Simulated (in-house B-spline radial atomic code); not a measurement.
# Ds²⁺: excited configurations, part 2 of 2

Aim: the energies of several excited configurations of Ds²⁺ above a reference configuration, each from its own self-consistent run.

Calculated with an in-house B-spline radial atomic code; scalar-relativistic (X2C) ωB97X, spin-polarised. Aim: the energies of several excited configurations of Ds²⁺ above a reference configuration, each from its own self-consistent run. Earlier steps stand in the parts before.

**5. [Rn] 5f14 6d5 7s2 8f1**

Settings, as recorded:

```ini
Z = 110
electrons = 108.0
configuration = [Rn] 5f14 6d5 7s2 8f1
hamiltonian = x2c
method = wb97x
spin_polarised = True
nucleus = fermi
rms_radius = 6.0522139476378785
mass_number = 282
atomic_mass = 282.166174
speed_of_light = 137.035999084
exact_exchange = averaged over the configuration
```

Results of the run:

```text
status: converged
iterations: 17
energy [hartree]: {"total": -44777.3782116, "kinetic": 62679.5656852, "nuclear": -122812.965898, "coulomb": 16049.5945476, "exact_exchange": -121.686328545, "xc": -571.886217411}
orbitals [hartree, bohr; first row names the columns]:
  - ["name", "occ", "eps", "<r>"]
  - ["1s up", 1.0, -6689.3797, 0.0091066]
  - ["1s down", 1.0, -6689.38, 0.0091066]
  - ["2s up", 1.0, -1350.5154, 0.041367]
  - ["2s down", 1.0, -1350.5069, 0.041367]
  - ["2p up", 3.0, -1045.3142, 0.041348]
  - ["2p down", 3.0, -1045.306, 0.041348]
  - ["3s up", 1.0, -361.60425, 0.11017]
  - ["3s down", 1.0, -361.60127, 0.11017]
  - ["3p up", 3.0, -279.61456, 0.1183]
  - ["3p down", 3.0, -279.61146, 0.11829]
  - ["3d up", 5.0, -221.13401, 0.11059]
  - ["3d down", 5.0, -221.12758, 0.11059]
  - ["4s up", 1.0, -103.31349, 0.23679]
  - ["4s down", 1.0, -103.30614, 0.2368]
  - ["4p up", 3.0, -76.5634, 0.26218]
  - ["4p down", 3.0, -76.556762, 0.26218]
  - ["4d up", 5.0, -54.597003, 0.27323]
  - ["4d down", 5.0, -54.588185, 0.27322]
  - ["5s up", 1.0, -27.264489, 0.47109]
  - ["5s down", 1.0, -27.246745, 0.47118]
  - ["5p up", 3.0, -18.350832, 0.5384]
  - ["5p down", 3.0, -18.336532, 0.53857]
  - ["4f up", 7.0, -34.925691, 0.26032]
  - ["4f down", 7.0, -34.919004, 0.26031]
  - ["5d up", 5.0, -10.492779, 0.61494]
  - ["5d down", 5.0, -10.479951, 0.61485]
  - ["6s up", 1.0, -5.8566159, 0.98029]
  - ["6s down", 1.0, -5.7852605, 0.97157]
  - ["6p up", 3.0, -3.4964506, 1.2104]
  - ["6p down", 3.0, -3.3454004, 1.1969]
  - ["5f up", 7.0, -3.542103, 0.75328]
  - ["5f down", 7.0, -3.5167977, 0.74686]
  - ["6d up", 5.0, -1.5365591, 1.6533]
  - ["7s up", 1.0, -1.4108905, 2.2016]
  - ["7s down", 1.0, -1.3374292, 2.2799]
  - ["8f up", 1.0, -0.14314164, 13.725]
sum_r [bohr^k]: {"-1": 1209.979, "1": 67.2787, "2": 273.128}
energy_minus_base [hartree]: 0.993447958
```

Wall time 8.4 s (1 thread, shared host).

**6. Run with [Rn] 5f14 6d5 7s2 7d1**

The settings differ from step 5 so:

```diff
@@ -2,3 +2,3 @@
 electrons = 108.0
-configuration = [Rn] 5f14 6d5 7s2 8f1
+configuration = [Rn] 5f14 6d5 7s2 7d1
 hamiltonian = x2c
```

Results of the run:

```text
status: converged
iterations: 11
energy [hartree]: {"total": -44777.6350749, "kinetic": 62679.7622485, "nuclear": -122827.395183, "coulomb": 16063.5874497, "exact_exchange": -121.68747896, "xc": -571.902110575}
orbitals [hartree, bohr; first row names the columns]:
  - ["name", "occ", "eps", "<r>"]
  - ["1s up", 1.0, -6689.2479, 0.0091066]
  - ["1s down", 1.0, -6689.2482, 0.0091066]
  - ["2s up", 1.0, -1350.3835, 0.041367]
  - ["2s down", 1.0, -1350.3749, 0.041367]
  - ["2p up", 3.0, -1045.1823, 0.041348]
  - ["2p down", 3.0, -1045.174, 0.041348]
  - ["3s up", 1.0, -361.47286, 0.11017]
  - ["3s down", 1.0, -361.46986, 0.11017]
  - ["3p up", 3.0, -279.4832, 0.1183]
  - ["3p down", 3.0, -279.48008, 0.11829]
  - ["3d up", 5.0, -221.00262, 0.11059]
  - ["3d down", 5.0, -220.99611, 0.11059]
  - ["4s up", 1.0, -103.18239, 0.23679]
  - ["4s down", 1.0, -103.17491, 0.2368]
  - ["4p up", 3.0, -76.432327, 0.26218]
  - ["4p down", 3.0, -76.425581, 0.26218]
  - ["4d up", 5.0, -54.465964, 0.27323]
  - ["4d down", 5.0, -54.457007, 0.27323]
  - ["5s up", 1.0, -27.133762, 0.47109]
  - ["5s down", 1.0, -27.115794, 0.47118]
  - ["5p up", 3.0, -18.22013, 0.5384]
  - ["5p down", 3.0, -18.205678, 0.53858]
  - ["4f up", 7.0, -34.794636, 0.26032]
  - ["4f down", 7.0, -34.787869, 0.26031]
  - ["5d up", 5.0, -10.362128, 0.61495]
  - ["5d down", 5.0, -10.349157, 0.61485]
  - ["6s up", 1.0, -5.7273391, 0.98047]
  - ["6s down", 1.0, -5.6548232, 0.9717]
  - ["6p up", 3.0, -3.3683775, 1.2105]
  - ["6p down", 3.0, -3.2158503, 1.1973]
  - ["5f up", 7.0, -3.4118175, 0.75342]
  - ["5f down", 7.0, -3.3861737, 0.74693]
  - ["6d up", 5.0, -1.4092616, 1.6562]
  - ["7s up", 1.0, -1.2865198, 2.2219]
  - ["7s down", 1.0, -1.2154862, 2.3015]
  - ["7d up", 1.0, -0.40127268, 4.772]
sum_r [bohr^k]: {"-1": 1210.11, "1": 58.38501, "2": 82.94101}
energy_minus_base [hartree]: 0.7365846
```

Wall time 6.8 s (1 thread, shared host).

**7. Configuration [Xe] 4f14 5d10 5f14 6s2 6p5 6d6 7s2 7p1**

The settings differ from step 6 so:

```diff
@@ -2,3 +2,3 @@
 electrons = 108.0
-configuration = [Rn] 5f14 6d5 7s2 7d1
+configuration = [Xe] 4f14 5d10 5f14 6s2 6p5 6d6 7s2 7p1
 hamiltonian = x2c
```

Results of the run:

```text
status: converged
iterations: 11
energy [hartree]: {"total": -44776.0688885, "kinetic": 62677.1537844, "nuclear": -122822.707705, "coulomb": 16062.6158767, "exact_exchange": -121.311257742, "xc": -571.819587285}
orbitals [hartree, bohr; first row names the columns]:
  - ["name", "occ", "eps", "<r>"]
  - ["1s up", 1.0, -6689.289, 0.0091065]
  - ["1s down", 1.0, -6689.2848, 0.0091065]
  - ["2s up", 1.0, -1350.4048, 0.041367]
  - ["2s down", 1.0, -1350.3954, 0.041367]
  - ["2p up", 3.0, -1045.2044, 0.041348]
  - ["2p down", 3.0, -1045.1937, 0.041348]
  - ["3s up", 1.0, -361.48839, 0.11017]
  - ["3s down", 1.0, -361.48318, 0.11017]
  - ["3p up", 3.0, -279.49882, 0.1183]
  - ["3p down", 3.0, -279.49315, 0.1183]
  - ["3d up", 5.0, -221.01701, 0.11059]
  - ["3d down", 5.0, -221.00944, 0.11059]
  - ["4s up", 1.0, -103.1977, 0.23679]
  - ["4s down", 1.0, -103.18718, 0.2368]
  - ["4p up", 3.0, -76.447708, 0.26218]
  - ["4p down", 3.0, -76.437608, 0.26218]
  - ["4d up", 5.0, -54.480859, 0.27323]
  - ["4d down", 5.0, -54.469738, 0.27322]
  - ["5s up", 1.0, -27.148229, 0.47108]
  - ["5s down", 1.0, -27.124499, 0.4712]
  - ["5p up", 3.0, -18.234069, 0.53838]
  - ["5p down", 3.0, -18.214527, 0.53861]
  - ["4f up", 7.0, -34.809148, 0.26032]
  - ["4f down", 7.0, -34.800447, 0.2603]
  - ["5d up", 5.0, -10.375539, 0.61487]
  - ["5d down", 5.0, -10.356541, 0.61431]
  - ["5f up", 7.0, -3.4211109, 0.75142]
  - ["5f down", 7.0, -3.3844495, 0.74456]
  - ["6s up", 1.0, -5.7299286, 0.97732]
  - ["6s down", 1.0, -5.6112044, 0.96883]
  - ["6p up", 3.0, -3.3484385, 1.2024]
  - ["6p down", 2.0, -3.1797733, 1.1934]
  - ["6d up", 5.0, -1.3586999, 1.6478]
  - ["6d down", 1.0, -1.2159539, 1.6953]
  - ["7s up", 1.0, -1.2407169, 2.2452]
  - ["7s down", 1.0, -1.1429693, 2.3206]
  - ["7p up", 1.0, -0.75018699, 2.9533]
sum_r [bohr^k]: {"-1": 1210.068, "1": 56.9931, "2": 68.9254}
energy_minus_base [hartree]: 2.30277104
```

It took 6.4 s on 1 thread, shared host.

**8. [Rn] 5f14 6d6 7s1 7p1**

The settings differ from step 7 so:

```diff
@@ -2,3 +2,3 @@
 electrons = 108.0
-configuration = [Xe] 4f14 5d10 5f14 6s2 6p5 6d6 7s2 7p1
+configuration = [Rn] 5f14 6d6 7s1 7p1
 hamiltonian = x2c
```

Results of the run:

```text
status: converged
iterations: 11
energy [hartree]: {"total": -44778.0105753, "kinetic": 62678.9458091, "nuclear": -122846.426924, "coulomb": 16083.1063118, "exact_exchange": -121.592698213, "xc": -572.043073501}
orbitals [hartree, bohr; first row names the columns]:
  - ["name", "occ", "eps", "<r>"]
  - ["1s up", 1.0, -6689.0645, 0.0091065]
  - ["1s down", 1.0, -6689.0624, 0.0091065]
  - ["2s up", 1.0, -1350.1934, 0.041367]
  - ["2s down", 1.0, -1350.1858, 0.041367]
  - ["2p up", 3.0, -1044.9919, 0.041348]
  - ["2p down", 3.0, -1044.9848, 0.041348]
  - ["3s up", 1.0, -361.285, 0.11017]
  - ["3s down", 1.0, -361.28164, 0.11017]
  - ["3p up", 3.0, -279.29542, 0.1183]
  - ["3p down", 3.0, -279.29225, 0.1183]
  - ["3d up", 5.0, -220.814, 0.11059]
  - ["3d down", 5.0, -220.80848, 0.11059]
  - ["4s up", 1.0, -102.99516, 0.23679]
  - ["4s down", 1.0, -102.98804, 0.2368]
  - ["4p up", 3.0, -76.245342, 0.26218]
  - ["4p down", 3.0, -76.239054, 0.26218]
  - ["4d up", 5.0, -54.278686, 0.27323]
  - ["4d down", 5.0, -54.27086, 0.27323]
  - ["5s up", 1.0, -26.94682, 0.47111]
  - ["5s down", 1.0, -26.930602, 0.47119]
  - ["5p up", 3.0, -18.033753, 0.53842]
  - ["5p down", 3.0, -18.020775, 0.53853]
  - ["4f up", 7.0, -34.60759, 0.26033]
  - ["4f down", 7.0, -34.601557, 0.26031]
  - ["5d up", 5.0, -10.176087, 0.61498]
  - ["5d down", 5.0, -10.164021, 0.61488]
  - ["6s up", 1.0, -5.5407216, 0.9807]
  - ["6s down", 1.0, -5.478275, 0.97444]
  - ["6p up", 3.0, -3.1845864, 1.2153]
  - ["6p down", 3.0, -3.0581241, 1.2011]
  - ["5f up", 7.0, -3.2260463, 0.75367]
  - ["5f down", 7.0, -3.2037204, 0.74838]
  - ["6d up", 5.0, -1.2547755, 1.7021]
  - ["6d down", 1.0, -1.1447865, 1.7398]
  - ["7s up", 1.0, -1.193896, 2.2947]
  - ["7p up", 1.0, -0.72710042, 3.0281]
sum_r [bohr^k]: {"-1": 1210.277, "1": 56.42271, "2": 66.83211}
energy_minus_base [hartree]: 0.361084257
```

Run time: 5.6 s. Hardware: 1 thread, shared host.

**9. All configurations in order**

This closing draws on all 2 parts.

| net move | configuration | 2|M_S|+1 | energy above the reference (eV) | largest <r> (bohr) |
| --- | --- | --- | --- | --- |
| 7s → 7p | [Rn] 5f14 6d6 7s1 7p1 | 7 | 9.826 | 3.03 |
| 6d → 7p | [Rn] 5f14 6d5 7s2 7p1 | 7 | 10.320 | 2.98 |
| 6d → 7d | [Rn] 5f14 6d5 7s2 7d1 | 7 | 20.043 | 4.77 |
| 6d → 8f | [Rn] 5f14 6d5 7s2 8f1 | 7 | 27.033 | 13.7 |
| 6p → 7p | [Xe] 4f14 5d10 5f14 6s2 6p5 6d6 7s2 7p1 | 7 | 62.662 | 2.95 |
| 5f → 6f | [Rn] 5f13 6d6 6f1 7s2 | 7 | 80.157 | 4.55 |

What this shows: The lowest of them is 7s → 7p at 9.826 eV and the highest 5f → 6f at 80.157 eV. 2 of them lie more than 60 % above minus the reference's highest level (28.778 eV), in the range where a state can decay by emitting an electron. The reference has 2|M_S|+1 = 5; 6 of the configurations differ from it in spin. These are spherical averages at the typed spins, not spectroscopic levels.

Members of this set that are not shown: 1 did not converge.
